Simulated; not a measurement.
# Ir3Ru2: properties of a relaxed candidate, part 2 of 3

The task, for Ir3Ru2: see whether it has a gap, which orbitals make up the states near it and how charge is shared, tighten the relaxation and compute its phonons.

DFT PBE, scalar-relativistic, plane waves, PAW.

## (3) Tight relaxation for the response runs, on the response runs' mesh and smearing

Contents of input.yaml:

```yaml
crystal:
  lattice:
    - [2.739305653, 0.0, 0.0]
    - [-1.3696528265, 2.3723082842, 0.0]
    - [0.0, 0.0, 21.9020271292]
  atoms:
    - { symbol: Ru, position: [0.3333333333, 0.6666666667, 0.8994970725] }
    - { symbol: Ru, position: [0.3333333333, 0.6666666667, 0.1005029275] }
    - { symbol: Ru, position: [0.6666666667, 0.3333333333, 0.1962643418] }
    - { symbol: Ru, position: [0.6666666667, 0.3333333333, 0.8037356582] }
    - { symbol: Ir, position: [0.3333333333, 0.6666666667, 0.2953310867] }
    - { symbol: Ir, position: [0.3333333333, 0.6666666667, 0.5] }
    - { symbol: Ir, position: [0.3333333333, 0.6666666667, 0.7046689133] }
    - { symbol: Ir, position: [0.6666666667, 0.3333333333, 0.0] }
    - { symbol: Ir, position: [0.6666666667, 0.3333333333, 0.397969527] }
    - { symbol: Ir, position: [0.6666666667, 0.3333333333, 0.602030473] }
basis:
  ecutwfc: 420
kpoints:
  mp_grid: { grid: [18, 18, 2] }
hamiltonian:
  xc: pbe
scf:
  occupations: { method: fermi_dirac, width: 0.15 }
output:
  forces: true
  stress: true
  eigenvalues: true
relax:
  adjacent_minimum: "off"
  f_tol: 0.001
  max_steps: 60
  cell: { stress_tol: 0.01 }
```

Command:

```bash
dft run input.yaml --threads 4 --pin off --max-ram 8192MiB --backend cpu --events-out ev --progress --plain --runs-dir out
```

What it wrote:

```text
Warning: RAYON_NUM_THREADS=4 ignored (pool sized by the plan → 4); use --threads N
band count auto-derived: 101 (N_el = 166.0; filled up to band 83; 100 by the electrons, moments and atoms)
[... 9 set-up lines as earlier in the session ...]
Crystal: 10 atoms, lattice volume = 142.330 Å³
Basis set: ecut = 420 eV, 2791 PW (Γ), exchange–correlation on 40×40×300 points (8 copies of the dense FFT grid, shifted against one another)
Bands: 101, of which v1, the nominal top of the filled ones, is band 83 counted from 1 (82 counted from 0)
[... 2 set-up lines as earlier in the session ...]
k-points: 74 of 648 (time reversal used)
[... 8 set-up lines as earlier in the session ...]
SCF iter   1: F=—  HF=-95126.928760 eV  |F-HF|=—  |Δ(HF+E_count)|=         —  Δρ=9.11e-3  dr2=9.00e-1  ethr=1.77e-3  ⟨swp⟩=5.0  Hψ=23329  notcnv=0  defer=16
preconditioner: auto → Kerker (q_TF=auto, 2.799 Å⁻¹)  [metal: Δε(μ)=0.017 eV  Ē_g=6.308 eV  σ=0.150 eV  W_gap=0.03  n_scr=60 (ndim 8)  ℏωp=28.9 eV  f_vac=0.000  D(μ)=10.17/eV (n_scr^D=126)]
SCF iter   2: F=—  HF=-95126.941538 eV  |F-HF|=—  |Δ(HF+E_count)|=   1.28e-2  Δρ=5.26e-3  dr2=3.40e-1  ethr=5.42e-4  ⟨swp⟩=1.0  Hψ=8658  notcnv=0  defer=16
SCF iter   3: F=—  HF=-95126.944755 eV  |F-HF|=—  |Δ(HF+E_count)|=   3.22e-3  Δρ=6.08e-4  dr2=6.10e-3  ethr=2.05e-4  ⟨swp⟩=1.0  Hψ=7427  notcnv=0  defer=16
SCF iter   4: F=—  HF=-95126.944543 eV  |F-HF|=—  |Δ(HF+E_count)|=   2.11e-4  Δρ=2.13e-4  dr2=1.69e-3  ethr=3.68e-6  ⟨swp⟩=1.0  Hψ=7427  notcnv=0  defer=16
SCF iter   5: F=—  HF=-95126.944529 eV  |F-HF|=—  |Δ(HF+E_count)|=   1.44e-5  Δρ=9.56e-5  dr2=1.00e-5  ethr=1.02e-6  ⟨swp⟩=1.0  Hψ=7427  notcnv=0  defer=16
SCF iter   6: F=—  HF=-95126.944540 eV  |F-HF|=—  |Δ(HF+E_count)|=   1.05e-5  Δρ=2.29e-5  dr2=1.23e-5  ethr=6.03e-9  ⟨swp⟩=2.0  Hψ=13178  notcnv=0  defer=16
SCF iter   7: F=—  HF=-95126.944539 eV  |F-HF|=—  |Δ(HF+E_count)|=   8.04e-8  Δρ=4.29e-6  dr2=4.19e-7  ethr=6.03e-9  ⟨swp⟩=1.0  Hψ=7427  notcnv=0  defer=16
SCF iter   8: F=-95126.944539 eV  HF=-95126.944539 eV  |F-HF|=5.87e-8  |Δ(HF+E_count)|=   1.11e-8  Δρ=1.28e-6  dr2=5.98e-8  ethr=6.02e-11  ⟨swp⟩=4.6  Hψ=20631  notcnv=0
SCF 1 converged in 8 iterations: F = -95126.944539 eV  dr2 = 5.98e-8
relax step   1: F+E_penalty+E_count = -95126.94453935 eV  Δ(F+E_penalty+E_count) = +0.000e0 eV  max|allowed force component| = 2.504e-2 eV/Å  Δτ_max = 0.0000 Å  P = +0.656 GPa  Ω = 142.330 Å³  (8 SCF iters, dr2 threshold 1.00e-7 eV, accepted)
Crystal: 10 atoms, lattice volume = 143.093 Å³
Basis set: ecut = 420 eV, 2815 PW (Γ), exchange–correlation on 40×40×300 points (8 copies of the dense FFT grid, shifted against one another)
Initial density: handed on by an earlier stage of this run
Initial wavefunctions: those handed on with the density
iter 1 solved again at ethr=3.23e-6 eV; its pass at ethr=3.10e-3 eV (dr2=5.36e-3 eV) is discarded
SCF iter   1: F=—  HF=-95126.943203 eV  |F-HF|=—  |Δ(HF+E_count)|=         —  Δρ=5.57e-4  dr2=5.44e-3  ethr=3.23e-6  ⟨swp⟩=2.8  Hψ=28711  notcnv=0
preconditioner: auto → Kerker (q_TF=auto, 2.797 Å⁻¹)  [metal: Δε(μ)=0.005 eV  Ē_g=6.261 eV  σ=0.150 eV  W_gap=0.01  n_scr=60 (ndim 8)  ℏωp=28.8 eV  f_vac=0.000  D(μ)=10.27/eV (n_scr^D=126)]
SCF iter   2: F=—  HF=-95126.943146 eV  |F-HF|=—  |Δ(HF+E_count)|=   5.76e-5  Δρ=3.26e-4  dr2=2.34e-3  ethr=3.23e-6  ⟨swp⟩=1.0  Hψ=7474  notcnv=0
SCF iter   3: F=—  HF=-95126.943114 eV  |F-HF|=—  |Δ(HF+E_count)|=   3.19e-5  Δρ=3.98e-5  dr2=8.15e-5  ethr=1.41e-6  ⟨swp⟩=1.0  Hψ=7474  notcnv=0
SCF iter   4: F=—  HF=-95126.943114 eV  |F-HF|=—  |Δ(HF+E_count)|=   4.29e-7  Δρ=1.85e-5  dr2=7.35e-6  ethr=4.91e-8  ⟨swp⟩=1.0  Hψ=7474  notcnv=0
iter 5 did not close the SCF: its close was put off for the readings that it lacked (scf_convergence_deferred on its scf_iter line)
SCF iter   5: F=-95126.943114 eV  HF=-95126.943114 eV  |F-HF|=3.27e-7  |Δ(HF+E_count)|=   1.31e-7  Δρ=4.93e-6  dr2=3.44e-7  ethr=4.43e-9  ⟨swp⟩=1.0  Hψ=7474  notcnv=0
SCF iter   6: F=-95126.943114 eV  HF=-95126.943114 eV  |F-HF|=3.33e-9  |Δ(HF+E_count)|=   1.08e-8  Δρ=1.33e-6  dr2=4.47e-9  ethr=2.07e-10  ⟨swp⟩=2.0  Hψ=20977  notcnv=0
SCF 2 converged in 6 iterations: F = -95126.943114 eV  dr2 = 4.47e-9
relax step   2: F+E_penalty+E_count = -95126.94311404 eV  Δ(F+E_penalty+E_count) = +1.425e-3 eV  max|allowed force component| = 2.215e-2 eV/Å  Δτ_max = 0.0035 Å  P = -1.104 GPa  Ω = 143.093 Å³  energy of the carried Pulay correction = -3.669e-4 eV  (6 SCF iters, dr2 threshold 1.00e-6 eV, rejected (line search))
Crystal: 10 atoms, lattice volume = 142.614 Å³
iter 1 solved again at ethr=1.16e-6 eV; its pass at ethr=3.10e-3 eV (dr2=1.93e-3 eV) is discarded
SCF iter   1: F=—  HF=-95126.945148 eV  |F-HF|=—  |Δ(HF+E_count)|=         —  Δρ=3.49e-4  dr2=1.99e-3  ethr=1.16e-6  ⟨swp⟩=2.9  Hψ=28281  notcnv=0
preconditioner: auto → Kerker (q_TF=auto, 2.798 Å⁻¹)  [metal: Δε(μ)=0.001 eV  Ē_g=6.290 eV  σ=0.150 eV  W_gap=0.00  n_scr=60 (ndim 8)  ℏωp=28.8 eV  f_vac=0.000  D(μ)=10.21/eV (n_scr^D=126)]
SCF iter   2: F=—  HF=-95126.945128 eV  |F-HF|=—  |Δ(HF+E_count)|=   2.01e-5  Δρ=2.04e-4  dr2=8.56e-4  ethr=1.16e-6  ⟨swp⟩=1.0  Hψ=7474  notcnv=0
SCF iter   3: F=—  HF=-95126.945113 eV  |F-HF|=—  |Δ(HF+E_count)|=   1.52e-5  Δρ=2.50e-5  dr2=3.00e-5  ethr=5.16e-7  ⟨swp⟩=1.0  Hψ=7474  notcnv=0
SCF iter   4: F=—  HF=-95126.945099 eV  |F-HF|=—  |Δ(HF+E_count)|=   1.38e-5  Δρ=1.13e-5  dr2=3.07e-6  ethr=1.80e-8  ⟨swp⟩=1.0  Hψ=7474  notcnv=0
SCF iter   5: F=—  HF=-95126.945118 eV  |F-HF|=—  |Δ(HF+E_count)|=   1.93e-5  Δρ=3.15e-6  dr2=1.40e-7  ethr=1.85e-9  ⟨swp⟩=1.0  Hψ=7474  notcnv=0
SCF iter   6: F=—  HF=-95126.945118 eV  |F-HF|=—  |Δ(HF+E_count)|=   4.60e-9  Δρ=8.72e-7  dr2=1.44e-9  ethr=8.42e-11  ⟨swp⟩=1.0  Hψ=7477  notcnv=0
SCF iter   7: F=—  HF=-95126.945118 eV  |F-HF|=—  |Δ(HF+E_count)|=  3.35e-10  Δρ=2.92e-7  dr2=5.12e-10  ethr=1.00e-12  ⟨swp⟩=2.0  Hψ=13224  notcnv=0
SCF iter   8: F=—  HF=-95126.945118 eV  |F-HF|=—  |Δ(HF+E_count)|=  4.37e-11  Δρ=6.84e-8  dr2=3.74e-11  ethr=1.00e-12  ⟨swp⟩=1.0  Hψ=7474  notcnv=0
SCF iter   9: F=-95126.945118 eV  HF=-95126.945118 eV  |F-HF|=1.46e-11  |Δ(HF+E_count)|=    0.00e0  Δρ=2.48e-8  dr2=2.19e-12  ethr=1.00e-12  ⟨swp⟩=5.0  Hψ=28664  notcnv=0
SCF 3 converged in 9 iterations: F = -95126.945118 eV  dr2 = 2.19e-12
relax step   3: F+E_penalty+E_count = -95126.94511815 eV  Δ(F+E_penalty+E_count) = -5.788e-4 eV  max|allowed force component| = 3.563e-3 eV/Å  Δτ_max = 0.0015 Å  P = -0.009 GPa  Ω = 142.614 Å³  energy of the carried Pulay correction = -1.368e-4 eV  (9 SCF iters, accepted)
[... 11 lines left out ...]
relax step   4: F+E_penalty+E_count = -95126.94512116 eV  Δ(F+E_penalty+E_count) = -3.016e-6 eV  max|allowed force component| = 1.130e-3 eV/Å  Δτ_max = 0.0002 Å  P = -0.001 GPa  Ω = 142.610 Å³  energy of the carried Pulay correction = -1.351e-4 eV  (6 SCF iters, dr2 threshold 7.94e-10 eV, accepted)
[... 15 lines left out ...]
relax step   5: F+E_penalty+E_count = -95126.94512156 eV  Δ(F+E_penalty+E_count) = -3.998e-7 eV  max|allowed force component| = 2.563e-5 eV/Å  Δτ_max = 0.0001 Å  P = +0.000 GPa  Ω = 142.610 Å³  energy of the carried Pulay correction = -1.348e-4 eV  (9 SCF iters, dr2 threshold 7.98e-11 eV, accepted)
Initial wavefunctions: pseudopotential atomic-orbital guess (no wavefunctions were taken with the density)
iter 1 solved again at ethr=4.16e-8 eV; its pass at ethr=3.10e-3 eV (dr2=6.91e-5 eV) is discarded
SCF iter   1: F=—  HF=-95126.945276 eV  |F-HF|=—  |Δ(HF+E_count)|=         —  Δρ=9.77e-6  dr2=2.15e-8  ethr=4.16e-8  ⟨swp⟩=3.3  Hψ=43959  notcnv=0
SCF iter   2: F=—  HF=-95126.945283 eV  |F-HF|=—  |Δ(HF+E_count)|=   6.93e-6  Δρ=5.17e-6  dr2=5.46e-9  ethr=1.29e-11  ⟨swp⟩=3.0  Hψ=16166  notcnv=0
SCF iter   3: F=—  HF=-95126.945283 eV  |F-HF|=—  |Δ(HF+E_count)|=   2.58e-8  Δρ=1.63e-6  dr2=8.21e-10  ethr=3.29e-12  ⟨swp⟩=1.0  Hψ=7605  notcnv=0
SCF iter   4: F=—  HF=-95126.945283 eV  |F-HF|=—  |Δ(HF+E_count)|=   2.52e-9  Δρ=9.58e-8  dr2=9.75e-11  ethr=1.00e-12  ⟨swp⟩=1.0  Hψ=7474  notcnv=0
SCF iter   5: F=—  HF=-95126.945283 eV  |F-HF|=—  |Δ(HF+E_count)|=  2.91e-11  Δρ=6.47e-8  dr2=4.99e-11  ethr=1.00e-12  ⟨swp⟩=1.0  Hψ=7474  notcnv=0
SCF iter   6: F=—  HF=-95126.945283 eV  |F-HF|=—  |Δ(HF+E_count)|=  1.46e-11  Δρ=2.74e-8  dr2=5.47e-12  ethr=1.00e-12  ⟨swp⟩=1.0  Hψ=7474  notcnv=0
iter 7 did not close the SCF: its close was put off for the readings that it lacked (scf_convergence_deferred on its scf_iter line)
SCF iter   7: F=-95126.945283 eV  HF=-95126.945283 eV  |F-HF|=1.46e-11  |Δ(HF+E_count)|=    0.00e0  Δρ=1.30e-8  dr2=1.46e-12  ethr=1.00e-12  ⟨swp⟩=1.0  Hψ=7474  notcnv=0
iter 8 did not close the SCF: its close was put off for the readings that it lacked (scf_convergence_deferred on its scf_iter line)
SCF iter   8: F=-95126.945283 eV  HF=-95126.945283 eV  |F-HF|=1.46e-11  |Δ(HF+E_count)|=    0.00e0  Δρ=3.87e-9  dr2=3.51e-14  ethr=1.00e-12  ⟨swp⟩=1.0  Hψ=7474  notcnv=0
iter 9 did not close the SCF: its close was put off for the readings that it lacked (scf_convergence_deferred on its scf_iter line)
SCF iter   9: F=-95126.945283 eV  HF=-95126.945283 eV  |F-HF|=0.00e0  |Δ(HF+E_count)|=  1.46e-11  Δρ=1.72e-9  dr2=5.21e-15  ethr=1.00e-12  ⟨swp⟩=1.0  Hψ=7474  notcnv=0
iter 10 did not close the SCF: its close was put off for the readings that it lacked (scf_convergence_deferred on its scf_iter line)
SCF iter  10: F=-95126.945283 eV  HF=-95126.945283 eV  |F-HF|=2.91e-11  |Δ(HF+E_count)|=  1.46e-11  Δρ=3.23e-10  dr2=8.48e-17  ethr=1.00e-12  ⟨swp⟩=1.0  Hψ=7474  notcnv=0
SCF iter  11: F=-95126.945283 eV  HF=-95126.945283 eV  |F-HF|=0.00e0  |Δ(HF+E_count)|=  4.37e-11  Δρ=1.30e-10  dr2=2.81e-17  ethr=1.00e-12  ⟨swp⟩=2.0  Hψ=15751  notcnv=0
SCF 6 converged in 11 iterations: F = -95126.945283 eV  dr2 = 2.81e-17
relax step   6: F+E_penalty+E_count = -95126.94528324 eV  Δ(F+E_penalty+E_count) = -1.617e-4 eV  max|allowed force component| = 1.944e-5 eV/Å  Δτ_max = 0.0000 Å  P = -0.002 GPa  Ω = 142.610 Å³  stress off target by 3.58e-3 GPa  SCF on the basis re-selected at this cell (its energy is not comparable with the rows above)  (11 SCF iters)
basis re-selected at this cell: Δ(F+E_penalty+E_count) = -1.617e-4 eV, ΔP = -0.002 GPa vs the last step (what re-selecting the basis moved, of the pressure what is left beyond the Pulay correction that the steps carried, after the strain that the cell walked since its last selection, with what the two solves' SCF thresholds leave and, on support functions, any second-order correction that the steps lacked; it is no measure of the basis error at this ecutwfc). This SCF's stress stands 3.58e-3 GPa from its target on what of the cell is left free (relax.cell.stress_tol is 1.00e-2 GPa) and its largest allowed force component is 1.94e-5 eV/Å (relax.f_tol is 1.00e-3 eV/Å): within both
SCF converged after 11 iterations
Free energy (F): -95126.945283 eV
Harris-Foulkes:  -95126.945283 eV  (|F-HF|=0.00e0)
Internal energy: -95126.183249 eV  (E = F + TS)
E sigma→0 (E₀):  -95126.564266 eV
Entropy (-TS):   -0.762034 eV (-76.203 meV/atom)
Fermi energy:    24.280539 eV
--- Per-component energies (eV) ---
  E_band       = -814.951935
  E_kinetic    = 5788.445224
  E_local      = -11695.904736  (includes V_loc(G=0)·N_el)
  E_nonlocal   = 1807.461592
  E_hartree    = 4158.524256
  E_xc         = -2368.334281
  E_vxc        = -2755.270291  (∫ρ·V_xc dr)
  E_paw        = -69182.625132  (= ΣΔE_a)
  E_vpaw       = -2276.731877  (= ΣTr[D̂ρ^β])
  E_aug_tail   = -0.000359  (compensation charges beyond the density's cutoff)
  E_ewald      = -23633.749813
  E_smearing   = -0.762034  (= −TS)
  E_closure    = -0.000000  (closes the sum)
  Σ components = -95126.945283   (vs F -95126.945283, Δ=0.00e0)
--- Forces (eV/Å), atoms counted from 1 ---
  atom   1  Ru     0.00000000     0.00000000    -0.00000369
  atom   2  Ru     0.00000000     0.00000000     0.00000369
  atom   3  Ru    -0.00000000    -0.00000000     0.00001944
  atom   4  Ru     0.00000000    -0.00000000    -0.00001944
  atom   5  Ir    -0.00000000     0.00000000    -0.00000286
  atom   6  Ir    -0.00000000     0.00000000    -0.00000000
  atom   7  Ir     0.00000000     0.00000000     0.00000286
  atom   8  Ir    -0.00000000    -0.00000000     0.00000000
  atom   9  Ir     0.00000000    -0.00000000    -0.00000281
  atom  10  Ir     0.00000000    -0.00000000     0.00000281
  max |Σ_I F_I| component: 9.25e-17 eV/Å
--- Stress (GPa, compression-positive) ---
       -0.003580       0.000000       0.000000
        0.000000      -0.003580       0.000000
        0.000000       0.000000       0.000401
  P = ⅓ Tr σ = -0.0023 GPa (-0.023 kbar)
--- Band table (eV; the first three rows and the last of 74) ---
  k-point 0: bands = ["-68.5630", "-68.5426", "-68.5403", "-68.5017", "-68.4953", "-68.4640", "-48.9642", "-48.9641", "-48.8347", "-48.8344", "-25.7417", "-25.6025", "-25.4547", "-25.3542", "-25.2566", "-25.1675", "-25.1675", "-25.1408", "-25.1408", "-25.1305", "-25.1305", "-25.1262", "-25.0866", "-25.0866", "-25.0720", "-25.0720", "-25.0580", "-25.0580", "-19.2464", "-19.2372", "-18.6478", "-18.6361", "-18.5585", "-18.5585", "-18.5584", "-18.5584", "-18.4429", "-18.4429", "-18.4426", "-18.4426", "13.6399", "14.3728", "14.9787", "15.3823", "16.0946", "16.3747", "17.2965", "17.4224", "17.8893", "18.1581", "20.1428", "20.2225", "20.4536", "20.4956", "20.4956", "20.5091", "20.5091", "20.6030", "20.6030", "20.7738", "20.7738", "20.7937", "20.7937", "20.9075", "21.0165", "21.0751", "21.0751", "21.2775", "21.2775", "21.4690", "21.4690", "21.5118", "21.6275", "21.7636", "21.7636", "21.9682", "21.9682", "22.2494", "22.2494", "22.7640", "22.7910", "22.7910", "22.8235", "22.8235", "23.2506", "23.6851", "23.6851", "23.7857", "23.7857", "24.4627", "24.4627", "24.4746", "24.4746", "24.5615", "24.7157", "24.7157", "25.0844", "25.0844", "25.1098", "25.1098", "31.9876"]
  k-point 1: bands = ["-68.5630", "-68.5426", "-68.5403", "-68.5017", "-68.4953", "-68.4640", "-48.9642", "-48.9641", "-48.8347", "-48.8344", "-25.7417", "-25.6025", "-25.4547", "-25.3542", "-25.2566", "-25.1675", "-25.1675", "-25.1408", "-25.1408", "-25.1305", "-25.1305", "-25.1262", "-25.0866", "-25.0866", "-25.0720", "-25.0720", "-25.0580", "-25.0580", "-19.2465", "-19.2372", "-18.6478", "-18.6361", "-18.5585", "-18.5585", "-18.5584", "-18.5584", "-18.4429", "-18.4429", "-18.4425", "-18.4425", "13.6409", "14.3608", "15.0423", "15.3084", "16.1215", "16.3709", "17.3064", "17.4151", "17.8906", "18.1526", "20.1475", "20.2291", "20.4407", "20.4930", "20.4930", "20.5096", "20.5096", "20.6147", "20.6147", "20.6739", "20.7293", "20.7293", "20.8346", "20.8346", "21.0649", "21.0649", "21.2976", "21.2976", "21.3465", "21.4407", "21.4407", "21.4855", "21.7749", "21.7749", "21.9061", "21.9651", "21.9651", "22.0990", "22.3339", "22.3339", "22.5132", "22.5132", "23.2439", "23.2439", "23.2773", "23.2773", "23.7383", "24.1295", "24.1295", "24.1940", "24.1940", "24.3848", "24.5873", "24.5873", "24.7143", "24.7143", "25.0827", "25.0827", "25.1097", "25.1097", "32.1393"]
  k-point 2: bands = ["-68.5616", "-68.5414", "-68.5391", "-68.5006", "-68.4944", "-68.4628", "-48.9609", "-48.9608", "-48.8326", "-48.8324", "-25.7358", "-25.5991", "-25.4547", "-25.3518", "-25.2619", "-25.1833", "-25.1725", "-25.1586", "-25.1454", "-25.1428", "-25.1346", "-25.1313", "-25.0968", "-25.0901", "-25.0881", "-25.0751", "-25.0749", "-25.0621", "-19.2409", "-19.2322", "-18.6609", "-18.6506", "-18.5666", "-18.5656", "-18.5643", "-18.5642", "-18.4616", "-18.4614", "-18.4466", "-18.4462", "13.7577", "14.4873", "15.0959", "15.4958", "16.2105", "16.4860", "17.3937", "17.5262", "17.9732", "18.2510", "20.0825", "20.1344", "20.2813", "20.4040", "20.5511", "20.5648", "20.5783", "20.5849", "20.5929", "20.6481", "20.6914", "20.7793", "20.8628", "20.8774", "20.9914", "21.0519", "21.1620", "21.2646", "21.3394", "21.4368", "21.4682", "21.5442", "21.6370", "21.6645", "21.8322", "21.9230", "22.0421", "22.1368", "22.1831", "22.5166", "22.7358", "22.7514", "22.7794", "22.8121", "22.9916", "23.6177", "23.6650", "23.7607", "23.8099", "23.8273", "24.4737", "24.4782", "24.6379", "24.6507", "24.7370", "25.1069", "25.1463", "25.1740", "25.4653", "26.0283", "31.9820"]
  k-point 73: bands = ["-68.5111", "-68.4942", "-68.4942", "-68.4637", "-68.4637", "-68.4208", "-48.8300", "-48.8300", "-48.7654", "-48.7653", "-25.6240", "-25.6127", "-25.5916", "-25.5538", "-25.5460", "-25.5382", "-25.5164", "-25.5122", "-25.4446", "-25.4434", "-25.4390", "-25.4085", "-25.3688", "-25.3066", "-25.2874", "-25.2649", "-25.2470", "-25.2255", "-19.1041", "-19.1022", "-19.0909", "-19.0869", "-19.0609", "-19.0601", "-18.8487", "-18.8473", "-18.7171", "-18.7140", "-18.6942", "-18.6895", "17.9154", "18.2564", "18.3486", "18.3704", "18.5647", "18.6595", "18.7141", "18.7669", "18.8014", "19.0933", "19.1939", "19.2001", "19.2962", "19.3299", "19.3568", "19.3586", "19.4720", "19.7281", "20.0905", "20.1912", "20.2372", "20.2690", "20.2748", "20.7694", "20.7715", "20.9915", "20.9952", "21.0168", "21.0496", "21.3105", "21.8956", "21.8998", "22.2095", "22.4347", "22.8353", "22.9168", "23.3008", "23.5541", "24.3558", "24.3880", "24.5515", "24.6451", "24.6458", "24.6962", "24.8175", "25.0254", "25.0524", "25.0964", "25.1130", "25.1915", "28.9424", "29.0650", "29.5549", "29.6997", "30.0434", "30.5388", "30.6712", "30.9258", "31.0708", "31.1499", "31.7262"]
--- Relaxed structure (5 steps of the walk, 4 accepted, 1 SCFs on fresh bases) ---
  F+E_penalty+E_count = -95126.94528324 eV   max|allowed force component| = 1.944e-5 eV/Å   (the final SCF, on the basis selected at the relaxed cell)
  cell:  # Å, volume = 142.6096 Å³
    - [2.7405133619329085, -5.389077097000985e-34, 1.4230531709268226e-33]
    - [-1.3702566809664543, 2.3733541908445965, 6.688087311112716e-20]
    - [1.1377974240291684e-32, 6.174689466170024e-19, 21.925740927527823]
  atoms:
    - { symbol: Ru, position: [0.3333333333333332, 0.6666666666666665, 0.899572340818743] }
    - { symbol: Ru, position: [0.3333333333333332, 0.6666666666666665, 0.10042765918125672] }
    - { symbol: Ru, position: [0.6666666666666665, 0.33333333333333326, 0.19622381653273274] }
    - { symbol: Ru, position: [0.6666666666666665, 0.33333333333333326, 0.8037761834672674] }
    - { symbol: Ir, position: [0.3333333333333332, 0.6666666666666665, 0.29538626271982527] }
    - { symbol: Ir, position: [0.3333333333333332, 0.6666666666666665, 0.5] }
    - { symbol: Ir, position: [0.3333333333333332, 0.6666666666666665, 0.7046137372801747] }
    - { symbol: Ir, position: [0.6666666666666665, 0.33333333333333326, -3.217653817878912e-21] }
    - { symbol: Ir, position: [0.6666666666666665, 0.33333333333333326, 0.3980278121859462] }
    - { symbol: Ir, position: [0.6666666666666665, 0.33333333333333326, 0.6019721878140538] }
```

It took 2.7 min on 4 threads of Arm Neoverse V2, shared host; peak memory 1.1 GiB.

The steps of the relaxation:

| step | E - E(step 1) (eV/cell) | largest force component (eV/Å) | pressure (GPa) | volume (Å³) |
| --- | --- | --- | --- | --- |
| 1 | 0.0000 | 0.0250 | 0.66 | 142.33 |
| 2 | 0.0014 | 0.0221 | -1.10 | 143.09 |
| 3 | -0.0006 | 0.0036 | -0.01 | 142.61 |
| 4 | -0.0006 | 0.0011 | 0.00 | 142.61 |
| 5 | -0.0006 | 0.0000 | 0.00 | 142.61 |
| 6 | -0.0007 | 0.0000 | 0.00 | 142.61 |

Step 1 is the start. Step 6 repeats the geometry before it on a plane-wave basis chosen anew for that cell, so its energy need not be comparable with the rows above. Step 2 was tried and not accepted.

|  | before | after | change |
| --- | --- | --- | --- |
| a (Å) | 2.739 | 2.741 | 0.0 % |
| b (Å) | 2.739 | 2.741 | 0.0 % |
| c (Å) | 21.902 | 21.926 | +0.1 % |
| volume (Å³/atom) | 14.23 | 14.26 | +0.2 % |
| shortest distance (Å) | 2.627 | 2.630 | +0.1 % |
| space group (0.01 Å) | P-6m2 | P-6m2 | same |

The run keeps the 12 symmetry operations of the start, so it could not have lowered the symmetry.

(Part 2 of 3 ends here.)
